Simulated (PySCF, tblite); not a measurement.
# C4H10B2OS: geometry, infrared bands and NMR shifts

What infrared bands and NMR shifts should C4H10B2OS (`BOBCC(=C)SC`) show?

Computed with tblite 0.8.0 and PySCF 2.14.0, with density-fitted response routines of our own, on a single molecule in the gas phase. Atoms count from 0, in the outputs and in this text.

## (1) Starting geometry

18 atoms, charge 0, multiplicity 1; geometry from: force field or distance geometry start.

Bonds of the start (Å): B0–O1 1.46, O1–B2 1.48, B2–C3 1.58, C3–C4 1.50, C4–C5 1.34, C4–S6 1.80, S6–C7 1.81, B0–H8 1.18, B0–H9 1.19, B2–H10 1.18, C3–H11 1.12, C3–H12 1.11, C5–H13 1.08, C5–H14 1.09, C7–H15 1.11, C7–H16 1.10, C7–H17 1.12.

## (2) Geometry optimisation with GFN2-xTB

The job: settings as JSON, then the geometry in Å.

```
{"job": {"kind": "relax", "xc": "GFN2-xTB", "basis": "xTB"}, "charge": 0, "multiplicity": 1}
B     -3.117300    -0.162100    -0.463700
O     -1.786300     0.225400    -0.906700
B     -0.909900    -0.913300    -0.543100
C     -0.127200    -0.922100     0.831400
C      0.814800     0.238300     0.953900
C      0.358100     1.467500     1.227000
S      2.587300    -0.023500     0.757300
C      2.582600     0.278900    -1.029300
H     -3.855700    -0.704700    -1.212400
H     -3.508100     0.133100     0.622700
H     -0.739900    -1.775100    -1.335200
H     -0.851400    -0.924800     1.686600
H      0.444300    -1.876000     0.903100
H     -0.693500     1.651400     1.368000
H      1.048400     2.310600     1.325100
H      2.170500     1.286700    -1.238200
H      3.616500     0.215200    -1.413600
H      1.958200    -0.499100    -1.544600
```

Run with:

```console
OMP_NUM_THREADS=1 python probes_run.py task.json out
```

One launch serves the whole session: the jobs run in the order shown.

What it wrote:

```text
step      E/eV     max force
  0    -637.55552    4.148
  1    -637.95149    2.776
  2    -638.09611    2.151
  3    -638.18030    0.822
  4    -638.22092    0.654
  5    -638.25866    0.490
  6    -638.28436    0.520
  7    -638.32825    0.490
  8    -638.36576    0.510
  9    -638.40253    0.606
 10    -638.43739    0.655
 11    -638.47928    0.584
 12    -638.52214    0.395
 13    -638.55103    0.394
 14    -638.57062    0.368
 15    -638.59555    0.389
 16    -638.61749    0.353
 17    -638.64192    0.421
 18    -638.67002    0.588
 19    -638.70347    0.645
 20    -638.73698    0.812
 21    -638.72681    0.802
 22    -638.80024    0.479
 23    -638.82628    0.364
 24    -638.87615    0.428
 25    -638.90229    0.541
 26    -638.93293    0.515
 27    -638.98184    0.650
 28    -639.02940    0.671
 29    -639.06700    0.483
 30    -639.09509    0.440
 31    -639.12151    0.462
 32    -639.15231    0.429
 33    -639.19247    0.306
 34    -639.20919    0.364
 35    -639.22689    0.397
 36    -639.24618    0.378
 37    -639.26286    0.297
 38    -639.27352    0.243
 39    -639.28160    0.243
 40    -639.29311    0.260
 41    -639.30437    0.268
 42    -639.31651    0.283
 43    -639.32678    0.282
 44    -639.33550    0.255
 45    -639.34186    0.212
 46    -639.34676    0.182
 47    -639.34935    0.117
 48    -639.35150    0.137
 49    -639.35483    0.147
 50    -639.35710    0.118
 51    -639.35913    0.107
 52    -639.36035    0.095
 53    -639.36172    0.084
 54    -639.36398    0.116
 55    -639.36747    0.140
 56    -639.37127    0.148
 57    -639.37405    0.124
 58    -639.37581    0.102
 59    -639.37724    0.118
 60    -639.37847    0.104
 61    -639.37942    0.064
 62    -639.37997    0.045
 63    -639.38032    0.050
 64    -639.38068    0.047
 65    -639.38097    0.034
 66    -639.38114    0.025
 67    -639.38124    0.025
 68    -639.38134    0.024
 69    -639.38146    0.028
 70    -639.38156    0.027
 71    -639.38164    0.020
 72    -639.38170    0.018
 73    -639.38175    0.016
 74    -639.38179    0.017
 75    -639.38183    0.019
 76    -639.38188    0.018
 77    -639.38194    0.019
 78    -639.38202    0.017
 79    -639.38209    0.022
 80    -639.38214    0.020
 81    -639.38219    0.019
 82    -639.38225    0.018
 83    -639.38231    0.019
 84    -639.38238    0.019
 85    -639.38244    0.016
 86    -639.38250    0.014
 87    -639.38255    0.013
 88    -639.38258    0.012
 89    -639.38261    0.012
 90    -639.38264    0.012
 91    -639.38267    0.013
 92    -639.38270    0.014
 93    -639.38273    0.016
 94    -639.38276    0.017
 95    -639.38280    0.014
 96    -639.38286    0.019
 97    -639.38293    0.022
 98    -639.38302    0.026
 99    -639.38312    0.028
100    -639.38326    0.026
101    -639.38343    0.032
102    -639.38365    0.038
103    -639.38390    0.042
104    -639.38419    0.037
105    -639.38456    0.049
106    -639.38512    0.064
107    -639.38584    0.062
108    -639.38660    0.071
109    -639.38750    0.074
110    -639.38872    0.111
111    -639.38527    0.306
112    -639.39082    0.232
113    -639.39030    0.159
114    -639.39391    0.097
115    -639.39550    0.186
116    -639.39770    0.126
117    -639.40051    0.097
118    -639.39859    0.339
119    -639.40274    0.076
120    -639.40378    0.061
121    -639.40414    0.207
122    -639.40674    0.064
123    -639.40744    0.066
124    -639.40833    0.085
125    -639.40900    0.064
126    -639.41020    0.114
127    -639.41199    0.132
128    -639.41321    0.084
129    -639.41357    0.058
130    -639.41397    0.055
131    -639.41452    0.041
132    -639.41495    0.058
133    -639.41539    0.062
134    -639.41587    0.061
135    -639.41637    0.051
136    -639.41687    0.059
137    -639.41737    0.059
138    -639.41795    0.083
139    -639.41874    0.101
140    -639.41985    0.071
141    -639.42123    0.048
142    -639.42189    0.158
143    -639.42258    0.121
144    -639.42374    0.096
145    -639.42488    0.089
146    -639.42609    0.109
147    -639.42824    0.115
148    -639.42954    0.106
149    -639.43014    0.173
150    -639.43113    0.075
151    -639.43178    0.101
152    -639.43249    0.077
153    -639.43333    0.092
154    -639.43399    0.070
155    -639.43508    0.085
156    -639.43646    0.091
157    -639.43738    0.089
158    -639.43739    0.120
159    -639.43847    0.069
160    -639.43889    0.058
161    -639.43955    0.065
162    -639.44025    0.096
163    -639.44110    0.100
164    -639.44224    0.095
165    -639.44306    0.109
166    -639.44414    0.065
167    -639.44518    0.089
168    -639.44623    0.145
169    -639.44735    0.118
170    -639.44866    0.075
171    -639.44990    0.179
172    -639.45151    0.118
173    -639.45257    0.053
174    -639.45311    0.160
175    -639.45414    0.049
176    -639.45472    0.051
177    -639.45580    0.121
178    -639.45650    0.140
179    -639.45848    0.169
180    -639.46016    0.152
181    -639.46059    0.137
182    -639.46296    0.149
183    -639.46481    0.109
184    -639.46821    0.133
185    -639.47103    0.181
186    -639.47543    0.196
187    -639.48249    0.235
188    -639.48961    0.196
189    -639.47769    0.577
190    -639.49341    0.365
191    -639.48971    0.719
192    -639.50166    0.179
193    -639.50551    0.242
194    -639.50937    0.229
195    -639.52043    0.166
196    -639.52216    0.176
197    -639.52474    0.097
198    -639.52584    0.099
199    -639.52692    0.075
200    -639.52771    0.082
201    -639.52827    0.070
202    -639.52905    0.066
203    -639.52990    0.068
204    -639.53044    0.073
205    -639.53124    0.087
206    -639.53199    0.074
207    -639.53288    0.101
208    -639.53393    0.090
209    -639.53462    0.086
210    -639.53522    0.119
211    -639.53583    0.091
212    -639.53654    0.069
213    -639.53708    0.058
214    -639.53752    0.052
215    -639.53807    0.060
216    -639.53865    0.058
217    -639.53910    0.052
218    -639.53944    0.056
219    -639.53978    0.054
220    -639.54016    0.061
221    -639.54054    0.051
222    -639.54100    0.058
223    -639.54144    0.056
224    -639.54181    0.067
225    -639.54211    0.049
226    -639.54241    0.043
227    -639.54269    0.039
228    -639.54290    0.034
229    -639.54306    0.033
230    -639.54324    0.031
231    -639.54343    0.031
232    -639.54364    0.036
233    -639.54380    0.028
234    -639.54390    0.029
235    -639.54398    0.022
236    -639.54407    0.024
237    -639.54417    0.022
238    -639.54426    0.019
239    -639.54435    0.020
240    -639.54445    0.026
241    -639.54458    0.029
242    -639.54474    0.029
243    -639.54493    0.026
244    -639.54512    0.030
245    -639.54534    0.040
246    -639.54562    0.046
247    -639.54597    0.050
248    -639.54638    0.046
249    -639.54686    0.045
250    -639.54744    0.051
251    -639.54801    0.054
252    -639.54830    0.063
253    -639.54840    0.050
254    -639.54860    0.030
255    -639.54866    0.025
256    -639.54873    0.014
257    -639.54874    0.009
```

Hardware: 1 thread of Arm Neoverse N1, shared host.

Along the way: (not every step is listed)

```csv
step,energy from step 0 (eV),largest force (eV/Å)
0,0.0000,4.1483
1,-0.3960,2.7758
2,-0.5406,2.1511
3,-0.6248,0.8218
4,-0.6654,0.6541
5,-0.7031,0.4896
6,-0.7288,0.5198
7,-0.7727,0.4904
8,-0.8102,0.5102
32,-1.5968,0.4290
56,-1.8157,0.1480
80,-1.8266,0.0203
104,-1.8287,0.0375
128,-1.8577,0.0837
152,-1.8770,0.0765
176,-1.8992,0.0512
200,-1.9722,0.0815
224,-1.9863,0.0675
248,-1.9909,0.0457
252,-1.9928,0.0629
253,-1.9929,0.0505
254,-1.9931,0.0304
255,-1.9931,0.0247
256,-1.9932,0.0144
257,-1.9932,0.0094
```

Distances of close pairs at the start and the end, largest changes first:

```csv
bond,before (Å),after (Å),change (Å)
O1–B2,1.482,1.295,-0.187
B0–O1,1.455,1.297,-0.158
C7–H17,1.123,1.086,-0.036
B2–C3,1.582,1.614,+0.032
C4–S6,1.802,1.771,-0.032
C3–H11,1.121,1.092,-0.029
C7–H15,1.109,1.086,-0.023
C3–H12,1.114,1.092,-0.022
```

The next job starts from the end point, and lists it.

## (3) Vibrational analysis with GFN2-xTB

The job: settings as JSON, then the geometry in Å.

```
{"job": {"kind": "ir", "xc": "GFN2-xTB", "basis": "xTB"}, "charge": 0, "multiplicity": 1}
B     -2.102000    -0.068773    -1.368394
O     -1.809661    -0.950837    -0.463811
B     -1.385048    -1.738245     0.472655
C     -0.054927    -1.357780     1.303405
C      0.586654    -0.102044     0.802548
C      0.305102     1.107468     1.266246
S      1.698394    -0.423640    -0.537608
C      2.068484     1.224228    -1.199752
H     -2.803053     0.838452    -1.087621
H     -1.674786    -0.193306    -2.461230
H     -1.977614    -2.725569     0.728154
H     -0.310419    -1.243444     2.358821
H      0.656849    -2.183127     1.235927
H     -0.392408     1.223949     2.078289
H      0.740844     2.012587     0.885271
H      2.629619     1.802091    -0.471204
H      2.674528     1.062466    -2.085828
H      1.140683     1.721841    -1.467524
```

What it wrote:

```text
mode    cm-1     km/mol
  1      18.4      0.10
  2      38.9      3.72
  3      69.5      0.35
  4      79.6      0.86
  5     182.1      0.45
  6     207.6      0.04
  7     212.0      0.90
  8     228.8      1.91
  9     323.7      1.42
 10     374.3      0.02
 11     390.7      1.68
 12     426.0      0.81
 13     584.7      3.89
 14     628.9      8.56
 15     672.8      2.39
 16     701.1      2.36
 17     736.1     10.90
 18     801.2     17.27
 19     831.9     20.63
 20     854.7     87.54
 21     881.2    108.00
 22     937.8      0.87
 23     948.1      6.53
 24     950.9     39.50
 25     960.8      9.73
 26     990.3     10.86
 27    1076.2     37.70
 28    1128.1    134.55
 29    1186.4     27.73
 30    1222.3     56.16
 31    1258.6      3.49
 32    1309.1      0.84
 33    1406.6      2.90
 34    1449.0     19.43
 35    1451.9      0.55
 36    1460.3      5.94
 37    1629.1    225.61
 38    1679.2     61.91
 39    2537.8    188.73
 40    2545.7    150.15
 41    2548.2    141.31
 42    2968.9     29.77
 43    2982.7     16.40
 44    3024.3      4.06
 45    3030.8      8.76
 46    3055.7      3.44
 47    3107.2     20.02
 48    3144.5     28.55
```

Hardware: 1 thread of Arm Neoverse N1, shared host.

The strongest bands and the atoms that carry them (share of the mass-weighted mode):

```csv
cm⁻¹,km/mol,atoms
855,87.5,"B2 24 %, C3 21 %, H10 21 %, H11 13 %"
881,108.0,"H9 36 %, H8 36 %, B0 26 %"
1128,134.6,"B2 28 %, H10 24 %, H9 16 %, H8 16 %"
1629,225.6,"O1 57 %, B2 21 %, B0 19 %"
1679,61.9,"C4 52 %, C5 40 %"
2538,188.7,"H8 65 %, H9 25 %"
2546,150.2,H10 83 %
2548,141.3,"H9 67 %, H8 19 %, B0 10 %"
```

## (4) Nuclear shieldings: PBE0/pcSseg-1

Same as in step 3 but for these lines:

```diff
@@ -1,2 +1,2 @@
-{"job": {"kind": "ir", "xc": "GFN2-xTB", "basis": "xTB"}, "charge": 0, "multiplicity": 1}
+{"job": {"kind": "nmr", "xc": "PBE0", "basis": "pcSseg-1"}, "charge": 0, "multiplicity": 1}
 B     -2.102000    -0.068773    -1.368394
```

Method: GIAO PBE0/pcSseg-1 NMR shielding, non-relativistic, gas phase.

What it wrote:

```text
coarse grid: 15432 points
cycle   1  E = -680.9168566036  dE =  9.320e-01  |g| = 6.490e-01  |ddm| = 3.754e+00
cycle   2  E = -680.8155065752  dE =  1.014e-01  |g| = 9.890e-01  |ddm| = 1.028e+00
cycle   3  E = -680.9999356268  dE = -1.844e-01  |g| = 1.141e-01  |ddm| = 6.500e-01
cycle   4  E = -681.0024683474  dE = -2.533e-03  |g| = 3.353e-02  |ddm| = 1.106e-01
cycle   5  E = -681.0027248143  dE = -2.565e-04  |g| = 8.879e-03  |ddm| = 3.722e-02
cycle   6  E = -681.0027463047  dE = -2.149e-05  |g| = 2.982e-03  |ddm| = 1.665e-02
cycle   7  E = -681.0027484411  dE = -2.136e-06  |g| = 6.861e-04  |ddm| = 3.751e-03
final grid: 143928 points
cycle   8  E = -681.0636700602  dE = -6.084e-05  |g| = 1.236e-02  |ddm| = 3.632e-02
cycle   9  E = -681.0636407779  dE =  2.928e-05  |g| = 1.766e-02  |ddm| = 2.007e-02
cycle  10  E = -681.0637026832  dE = -6.191e-05  |g| = 1.621e-03  |ddm| = 1.218e-02
cycle  11  E = -681.0637032399  dE = -5.567e-07  |g| = 3.729e-04  |ddm| = 1.429e-03
cycle  12  E = -681.0637032669  dE = -2.695e-08  |g| = 1.003e-04  |ddm| = 4.650e-04
cycle  13  E = -681.0637032694  dE = -2.559e-09  |g| = 4.144e-05  |ddm| = 1.881e-04
cycle  14  E = -681.0637032698  dE = -4.038e-10  |g| = 1.094e-05  |ddm| = 4.784e-05
converged SCF energy = -681.0637032698

GIAO shielding tensors (ppm)
atom      isotropic    diamagn.    paramagn.     s11        s22        s33       span
  0 B       60.780     197.415    -136.635     13.171     56.424    112.745     99.574
  1 O       18.329     390.245    -371.916   -117.467     73.197     99.256    216.723
  2 B       59.849     193.909    -134.060     14.293     59.323    105.932     91.638
  3 C      148.929     252.903    -103.974    128.197    142.332    176.259     48.062
  4 C       30.028     265.496    -235.468    -79.943     26.752    143.275    223.218
  5 C       81.054     255.433    -174.379    -17.712     97.475    163.400    181.113
  6 S      466.254    1059.447    -593.193    293.173    399.552    706.038    412.865
  7 C      166.748     253.419     -86.672    156.221    160.815    183.206     26.985
  8 H       26.398      30.704      -4.306     25.239     25.794     28.159      2.920
  9 H       26.461      31.048      -4.587     25.288     25.722     28.373      3.085
 10 H       26.130      27.823      -1.692     24.053     24.995     29.343      5.290
 11 H       29.322      31.152      -1.830     24.840     28.250     34.877     10.037
 12 H       29.639      31.236      -1.597     24.864     29.741     34.311      9.447
 13 H       26.801      33.075      -6.274     23.805     25.003     31.596      7.791
 14 H       27.083      34.316      -7.232     24.634     24.825     31.792      7.158
 15 H       29.352      30.900      -1.548     24.530     26.747     36.780     12.250
 16 H       29.610      29.720      -0.110     24.791     26.556     37.483     12.692
 17 H       29.552      33.329      -3.777     24.410     28.094     36.153     11.743
```

Wall time 75 s (1 thread of Arm Neoverse N1, shared host); peak memory 0.86 GiB.

The references, computed at this level on geometries of the same kind, shield at (ppm): 1H TMS 31.72, 13C TMS 186.9, 17O H2O 336.1, 11B BF3·OEt2 100.1, 33S CS2 504. Their shielding less the atom's gives the shift. The references are single molecules in the gas phase, so shifts against H2O, NH3, PH3, H3PO4 or CFCl3 are not on the usual liquid scales and can be off by tens of ppm. Atoms listed in one row are averaged.

```csv
atoms,environment,σ (ppm),δ (ppm),δ scaled to CDCl3
C4,fully substituted alkene carbon,30.0,156.9,146.8
C5,terminal =CH2 carbon,81.1,105.9,101.4
C3,allylic sp3 CH2 bonded to B,148.9,38.0,35.2
C7,methyl carbon bonded to S,166.7,20.2,13.4
H10,"hydrogen on a boron bonded to C, O",26.13,5.59,–
"H8, H9",hydrogen on a boron bonded to O,26.43,5.29,–
H13,hydrogen on a terminal =CH2 carbon,26.80,4.92,4.74
H14,hydrogen on a terminal =CH2 carbon,27.08,4.63,4.47
"H11, H12",hydrogen on an allylic sp3 CH2 bonded to B,29.48,2.24,2.21
"H15, H16, H17",hydrogen on a methyl carbon bonded to S,29.50,2.21,2.19
B2,"boron bonded to C, O, H",59.8,40.2,–
B0,"boron bonded to O, 2 H",60.8,39.3,–
O1,oxygen bonded to 2 B,18.3,317.8,–
S6,sulfide sulfur,466,37,–
```

The scaled column applies a straight-line fit of computed shieldings to shifts measured in CDCl3, with any fitted terms for Cl, Br or S neighbours (root-mean-square error 0.16 ppm for H, 1.9 ppm for C).

Charges from the same density, by scheme (e):

```csv
atoms,Mulliken,IAO,Hirshfeld,ESP fit
B0,0.25,0.16,0.18,0.39
O1,-0.32,-0.30,-0.15,-0.33
B2,0.42,0.29,0.21,0.59
C3,-0.34,-0.43,-0.15,-0.68
C4,-0.45,-0.07,-0.01,0.21
C5,-0.08,-0.39,-0.14,-0.52
S6,0.05,0.14,0.03,-0.13
C7,-0.40,-0.51,-0.12,-0.47
```

Mayer bond orders: B0–O1 1.20, O1–B2 1.21, B2–C3 0.93, C3–C4 1.04, C4–C5 1.87, C4–S6 1.06, S6–C7 1.01.

The fields below are evaluated on a grid from the run's orbitals.

Frontier orbitals at PBE0/pcSseg-1, with the share of their density that lies nearest to each atom:

```csv
orbital,energy (eV),lies on
HOMO,-6.23,S6 50 %; C5 24 %; C4 9 %
LUMO,-0.48,"B0 44 %; H8, H9 about 16 % each; O1 12 %"
```

ELF in a plane through or near 6 of the atoms.

Ten even steps from '0' (0.00) to '9' (1.00):
```
0000000000000000000000000000
0000000000000000000000000000
0000000000000000000000000000
0000000000000000000000000000
0000000000000000366300000000
0000000000012101899820000000
0000000000036544899710000000
0000389600046268466300100000
0000899950034338688436861000
0000699963114652142059993000
0000257666101310146346872000
0000013899400003766720010000
0000004999700014876850000000
0000001688100242027630000000
0000000000002899411100000000
0000000000003899951000000000
0000000000001588630000000000
0000000000000011100000000000
0000000000000000000000000000
0000000000000000000000000000
```
The map spans 11.9 Å across and 10.9 Å up, centred on the molecule. Atoms in the plane (x, y in Å): B0 (1.2, -2.2), O1 (1.8, -1.1), C4 (-0.1, 1.0), H11 (1.7, 2.1), H15 (-3.2, 0.5), H17 (-2.3, -1.0).

On the surface of density 0.002 e/bohr³ the electrostatic potential runs from -0.88 V near S6 to 1.08 V near B2.

## (5) Summary of results

| quantity | value |
| --- | --- |
| strongest single infrared mode (GFN2-xTB) | 1629 cm⁻¹, 226 km/mol |
| zero-point energy (GFN2-xTB) | 84.7 kcal/mol |
| 13C shifts against TMS (PBE0/pcSseg-1) | 156.9, 105.9, 38.0, 20.2 ppm |
| 1H shifts against TMS (PBE0/pcSseg-1, means over atoms taken as alike) | 5.59, 5.29, 4.92, 4.63, 2.24, 2.21 ppm |
| 11B shifts against BF3·OEt2 (PBE0/pcSseg-1) | 40.2, 39.3 ppm |
| 17O shifts against H2O (PBE0/pcSseg-1) | 317.8 ppm |
| 33S shifts against CS2 (PBE0/pcSseg-1) | 37 ppm |
| surface potential, least and greatest | -0.88 V and 1.08 V |

**Reading.** The optimisation took 257 steps and gained 1.993 eV; among the close pairs (by a distance rule), O1–B2 changed most, from 1.482 to 1.295 Å. No mode is imaginary among the 48: a minimum at this level. The strongest single mode, at 1629 cm⁻¹, moves mainly O1. Unscaled tight-binding wavenumbers are off by several per cent, some by more. Its intensities can rank the bands wrongly. C4 (fully substituted alkene carbon) lies farthest downfield among carbon, at 156.9 ppm; an sp2 carbon of a C=C bond. At PBE0/pcSseg-1: The widest tensor belongs to S6: span 413 ppm, with a paramagnetic part of -593 ppm. By nearest atom (PBE0/pcSseg-1), the HOMO sits on S6 50 %; C5 24 % and the LUMO on B0 44 %; H8, H9 about 16 % each.
